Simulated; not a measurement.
# A bilayer with Bi on InP, the upper one turned by 180 degrees about the normal: two sheets slid over each other

A grid of calculations on a bilayer with Bi on InP, the upper one turned by 180 degrees about the normal (4 atoms in the cell), to see where the energy is lowest and how it rises around there.

Computed with an electronic-structure code (DFT PBE+D3(BJ), scalar-relativistic, plane waves, PAW, unless a step's input says otherwise).

6 further runs of the same task are left out: 6 set aside as unsound or not needed.

## (1) The starting structure

Symmetry: P3m1, No. 156, trigonal system. Conventional cell: a = 4.241 Å, b = 4.241 Å, c = 19.752 Å, α = 90.00°, β = 90.00°, γ = 120.00°. Around In (site symmetry 3m) lie 3 P at 2.50 Å. P (site symmetry 3m) is surrounded by 3 In at 2.50 Å. Around Bi (site symmetry 3m) lie 3 Bi at 3.01 Å.

As a file:

```xyz
4
Lattice="4.2412 0.0000 0.0000 -2.1206 3.6730 0.0000 0.0000 0.0000 19.7516" Properties=species:S:1:pos:R:3 pbc="T T T"
In    0.0000    2.4486    5.0042
P     2.1206    1.2243    4.5000
Bi    2.1206    1.2243   10.6016
Bi    0.0000    2.4486    8.8542
```

## (2) Plan of the scan

Atoms count from 1 in the order of the input.

The upper layer of a bilayer is slid over the lower one; relaxed at each slide: nothing; the origin of the map has Bi4 above In1; the distance between the facing planes is held at 3.85 Å.

First coordinate, slide of the upper layer along the first cell vector, from Bi4 above In1: 9 values from 0.000 to 0.889, periodic. Second coordinate, slide of the upper layer along the second cell vector, from Bi4 above In1: 9 values from 0.000 to 0.889, periodic.

Nothing else is relaxed. Points are written as (first, second).

The two vectors of the plane (Å): (4.241, 0.000, 0.000); (-2.121, 3.673, 0.000).

Below, 8 of the grid's runs; all are launched alike.

## (3) The run at (0/9, 0/9) of the map's two axes

The input, input.yaml:

```yaml
crystal:
  lattice:
    - [4.2411826095, 0.0, 0.0]
    - [-2.1205913047, 3.6729718819, 0.0]
    - [0.0, 0.0, 19.7515892275]
  atoms:
    - { symbol: In, position: [0.3333333333, 0.6666666667, 0.2533586913] }
    - { symbol: P, position: [0.6666666667, 0.3333333333, 0.2278297684] }
    - { symbol: Bi, position: [0.6666666667, 0.3333333333, 0.5367461375] }
    - { symbol: Bi, position: [0.3333333333, 0.6666666667, 0.4482797154] }
basis:
  ecutwfc: 420
kpoints:
  mp_grid: { grid: [9, 9, 1] }
hamiltonian:
  xc: pbe
  pseudopotentials: { kind: paw, paw: { folder: soft_1 } }
  dispersion: d3bj
scf:
  occupations: { method: gaussian, width: 0.05 }
output:
  forces: true
  eigenvalues: true
efield:
  axis: 3
  dipole_correction: true
  ramp_width: 0.04
```

Launch:

```sh
$ dft run input.yaml --threads 1 --pin off --max-ram 3072MiB --backend cpu --events-out ev --progress --plain --runs-dir out
```

Log, shortened:

```text
Warning: RAYON_NUM_THREADS=1 ignored (pool sized by the plan → 1); use --threads N
[...]
Pseudopotentials: kind: paw
Pseudopotential: In, paw, valence charge 13, recommended cutoff 420 eV (normal), <dir>
Pseudopotential: P, paw, valence charge 5, recommended cutoff 420 eV (normal), <dir>
Pseudopotential: Bi, paw, valence charge 15, recommended cutoff 420 eV (normal), <dir>
Functional definition: PBE
[...]
Crystal: 4 atoms, lattice volume = 307.685 Å³
Basis set: ecut = 420 eV, 5965 PW (Γ), exchange–correlation on 60×60×270 points (8 copies of the dense FFT grid, shifted against one another)
Bands: 29, of which v1, the nominal top of the filled ones, is band 24 counted from 1 (23 counted from 0)
Symmetry: 6 space group operations
Space group: P3m1 (ITA 156), of the structure as read, at distance tolerance 6.8e-5 Å
k-points: 12 of 81 (time reversal used)
[...]
SCF iter   1: F=—  HF=-31153.145968 eV  |F-HF|=—  |Δ(HF+E_count)|=         —  Δρ=1.92e-2  dr2=2.95e0  ethr=3.10e-3  p=-0.000 e·Å  D=-1.40e-6 V/Å  ΔV_dip=0.00 eV  dr2_dipole=4.32e-1  V_vac-E_F(+/−)=4.92/4.92 eV  ⟨swp⟩=8.5  Hψ=1823  notcnv=0
[...]
SCF iter  11: F=-31152.444782 eV  HF=-31152.444782 eV  |F-HF|=1.18e-9  |Δ(HF+E_count)|=   1.50e-8  Δρ=8.96e-7  dr2=3.20e-9  ethr=2.08e-10  p=0.105 e·Å  D=6.19e-2 V/Å  ΔV_dip=-1.22 eV  dr2_dipole=2.25e-10  V_vac-E_F(+/−)=3.73/4.95 eV  ⟨swp⟩=5.2  Hψ=1243  notcnv=0
[...]
SCF converged after 11 iterations
Free energy (F): -31152.444782 eV
[...]
E sigma→0 (E₀):  -31152.444782 eV
Fermi energy:    0.874040 eV
Dipole field:    D = 0.061944 V/Å  (p = 0.105328 e·Å, saw-weighted, corrected)
Work function:   Φ+ = 3.7295 eV   Φ− = 4.9531 eV
Levels:          The Fermi level and band energies are counted from a zero that moves with the ramp; work functions are not
[...]
--- Forces (eV/Å), atoms counted from 1 ---
  atom   1  In     0.00000000    -0.00000000     0.16574183
  atom   2  P     -0.00000000     0.00000000     0.05434351
  atom   3  Bi    -0.00000000     0.00000000     0.08012871
  atom   4  Bi     0.00000000    -0.00000000    -0.30022370
[...]
--- Band table (eV; the first three rows and the last of 12) ---
[...]
```

Run time: 18 s. Hardware: 1 thread of Arm Neoverse V1, shared host; peak memory 0.46 GiB.

## (4) Point (0/9, 4/9) of the map's two axes

input.yaml, as its differences from that of step 3:

```diff
@@ -8,4 +8,4 @@
     - { symbol: P, position: [0.6666666667, 0.3333333333, 0.2278297684] }
-    - { symbol: Bi, position: [0.6666666667, 0.3333333333, 0.5367461375] }
-    - { symbol: Bi, position: [0.3333333333, 0.6666666667, 0.4482797154] }
+    - { symbol: Bi, position: [0.6666666667, 0.7777777778, 0.5367461375] }
+    - { symbol: Bi, position: [0.3333333333, 1.1111111111, 0.4482797154] }
 basis:
```

Launch:

```sh
$ dft run input.yaml --threads 1 --pin off --max-ram 3072MiB --backend cpu --events-out ev --progress --plain --runs-dir out
```

Log, shortened:

```text
Warning: RAYON_NUM_THREADS=1 ignored (pool sized by the plan → 1); use --threads N
[...]
Pseudopotentials: kind: paw
Pseudopotential: In, paw, valence charge 13, recommended cutoff 420 eV (normal), <dir>
Pseudopotential: P, paw, valence charge 5, recommended cutoff 420 eV (normal), <dir>
Pseudopotential: Bi, paw, valence charge 15, recommended cutoff 420 eV (normal), <dir>
Functional definition: PBE
[...]
Crystal: 4 atoms, lattice volume = 307.685 Å³
Basis set: ecut = 420 eV, 5965 PW (Γ), exchange–correlation on 60×60×270 points (8 copies of the dense FFT grid, shifted against one another)
Bands: 29, of which v1, the nominal top of the filled ones, is band 24 counted from 1 (23 counted from 0)
Symmetry: 1 space group operations
Space group: P1 (ITA 1), of the structure as read, at distance tolerance 6.8e-5 Å
k-points: 41 of 81 (time reversal used)
[...]
SCF iter  10: F=-31152.395411 eV  HF=-31152.395411 eV  |F-HF|=1.42e-8  |Δ(HF+E_count)|=   2.33e-7  Δρ=1.67e-6  dr2=2.31e-8  ethr=2.08e-10  p=0.075 e·Å  D=4.43e-2 V/Å  ΔV_dip=-0.87 eV  dr2_dipole=9.10e-9  V_vac-E_F(+/−)=3.89/4.77 eV  ⟨swp⟩=14.4  Hψ=6185  notcnv=0
[...]
SCF converged after 10 iterations
Free energy (F): -31152.395411 eV
[...]
E sigma→0 (E₀):  -31152.395370 eV
Entropy (-TS):   -0.000082 eV (-0.020 meV/atom)
Fermi energy:    0.890997 eV
Dipole field:    D = 0.044390 V/Å  (p = 0.075480 e·Å, saw-weighted, corrected)
Work function:   Φ+ = 3.8895 eV   Φ− = 4.7664 eV
Levels:          The Fermi level and band energies are counted from a zero that moves with the ramp; work functions are not
[...]
--- Forces (eV/Å), atoms counted from 1 ---
  atom   1  In    -0.00898563    -0.00211190     0.08294530
  atom   2  P      0.01903831     0.02497734     0.04979804
  atom   3  Bi    -0.01022534    -0.01022864     0.13051842
  atom   4  Bi     0.00017169    -0.01263869    -0.26328290
[...]
--- Band table (eV; the first three rows and the last of 41) ---
[...]
```

It took 41 s on 1 thread of Arm Neoverse V1, shared host; peak memory 0.59 GiB.

## (5) The run at (0/9, 6/9) of the map's two axes

input.yaml, as its differences from that of step 4:

```diff
@@ -8,4 +8,4 @@
     - { symbol: P, position: [0.6666666667, 0.3333333333, 0.2278297684] }
-    - { symbol: Bi, position: [0.6666666667, 0.7777777778, 0.5367461375] }
-    - { symbol: Bi, position: [0.3333333333, 1.1111111111, 0.4482797154] }
+    - { symbol: Bi, position: [0.6666666667, 1.0, 0.5367461375] }
+    - { symbol: Bi, position: [0.3333333333, 1.3333333333, 0.4482797154] }
 basis:
```

Launch:

```sh
$ dft run input.yaml --threads 1 --pin off --max-ram 3072MiB --backend cpu --events-out ev --progress --plain --runs-dir out
```

Log, shortened:

```text
[...]
SCF converged after 10 iterations
Free energy (F): -31152.407775 eV
[...]
E sigma→0 (E₀):  -31152.407774 eV
Entropy (-TS):   -0.000003 eV (-0.001 meV/atom)
Fermi energy:    0.890813 eV
Dipole field:    D = 0.048901 V/Å  (p = 0.083150 e·Å, saw-weighted, corrected)
Work function:   Φ+ = 3.8445 eV   Φ− = 4.8104 eV
Levels:          The Fermi level and band energies are counted from a zero that moves with the ramp; work functions are not
[...]
--- Forces (eV/Å), atoms counted from 1 ---
  atom   1  In    -0.00313786    -0.00824004     0.10618617
  atom   2  P      0.03338919    -0.01452796     0.05092920
  atom   3  Bi    -0.01304150     0.00534397     0.11843791
  atom   4  Bi    -0.01721035     0.01742558    -0.27559389
[...]
--- Band table (eV; the first three rows and the last of 41) ---
[...]
```

Wall time 41 s (1 thread of Arm Neoverse V1, shared host); peak memory 0.59 GiB.

## (6) Grid point (4/9, 8/9) of the map's two axes

input.yaml, as its differences from that of step 5:

```diff
@@ -8,4 +8,4 @@
     - { symbol: P, position: [0.6666666667, 0.3333333333, 0.2278297684] }
-    - { symbol: Bi, position: [0.6666666667, 1.0, 0.5367461375] }
-    - { symbol: Bi, position: [0.3333333333, 1.3333333333, 0.4482797154] }
+    - { symbol: Bi, position: [1.1111111111, 1.2222222222, 0.5367461375] }
+    - { symbol: Bi, position: [0.7777777778, 1.5555555556, 0.4482797154] }
 basis:
```

Launch:

```sh
$ dft run input.yaml --threads 1 --pin off --max-ram 3072MiB --backend cpu --events-out ev --progress --plain --runs-dir out
```

Log, shortened:

```text
[...]
SCF converged after 10 iterations
Free energy (F): -31152.384140 eV
[...]
E sigma→0 (E₀):  -31152.384029 eV
Entropy (-TS):   -0.000221 eV (-0.055 meV/atom)
Fermi energy:    0.890982 eV
Dipole field:    D = 0.042271 V/Å  (p = 0.071876 e·Å, saw-weighted, corrected)
Work function:   Φ+ = 3.9140 eV   Φ− = 4.7490 eV
Levels:          The Fermi level and band energies are counted from a zero that moves with the ramp; work functions are not
[...]
--- Forces (eV/Å), atoms counted from 1 ---
  atom   1  In     0.00000000     0.00756350     0.06582754
  atom   2  P     -0.00000000    -0.03189018     0.03972157
  atom   3  Bi     0.00000000     0.01749880     0.15028092
  atom   4  Bi     0.00000000     0.00682894    -0.25583251
[...]
--- Band table (eV; the first three rows and the last of 25) ---
[...]
```

Run time: 25 s. Hardware: 1 thread of Arm Neoverse V1, shared host; peak memory 0.51 GiB.

## (7) The run at (8/9, 4/9) of the map's two axes

input.yaml, as its differences from that of step 6:

```diff
@@ -8,4 +8,4 @@
     - { symbol: P, position: [0.6666666667, 0.3333333333, 0.2278297684] }
-    - { symbol: Bi, position: [1.1111111111, 1.2222222222, 0.5367461375] }
-    - { symbol: Bi, position: [0.7777777778, 1.5555555556, 0.4482797154] }
+    - { symbol: Bi, position: [1.5555555556, 0.7777777778, 0.5367461375] }
+    - { symbol: Bi, position: [1.2222222222, 1.1111111111, 0.4482797154] }
 basis:
```

Launch:

```sh
$ dft run input.yaml --threads 1 --pin off --max-ram 3072MiB --backend cpu --events-out ev --progress --plain --runs-dir out
```

Log, shortened:

```text
[...]
SCF converged after 10 iterations
Free energy (F): -31152.400457 eV
[...]
E sigma→0 (E₀):  -31152.400410 eV
Entropy (-TS):   -0.000094 eV (-0.023 meV/atom)
Fermi energy:    0.890702 eV
Dipole field:    D = 0.044414 V/Å  (p = 0.075520 e·Å, saw-weighted, corrected)
Work function:   Φ+ = 3.8868 eV   Φ− = 4.7641 eV
Levels:          The Fermi level and band energies are counted from a zero that moves with the ramp; work functions are not
[...]
--- Forces (eV/Å), atoms counted from 1 ---
  atom   1  In    -0.00709232    -0.00409475     0.08632049
  atom   2  P      0.01746054     0.01008085     0.06089825
  atom   3  Bi    -0.00796337    -0.00459765     0.11826532
  atom   4  Bi    -0.00240632    -0.00138929    -0.26550049
[...]
--- Band table (eV; the first three rows and the last of 25) ---
[...]
```

Wall time 25 s (1 thread of Arm Neoverse V1, shared host); peak memory 0.51 GiB.

(Part 1 of 2 ends here.)
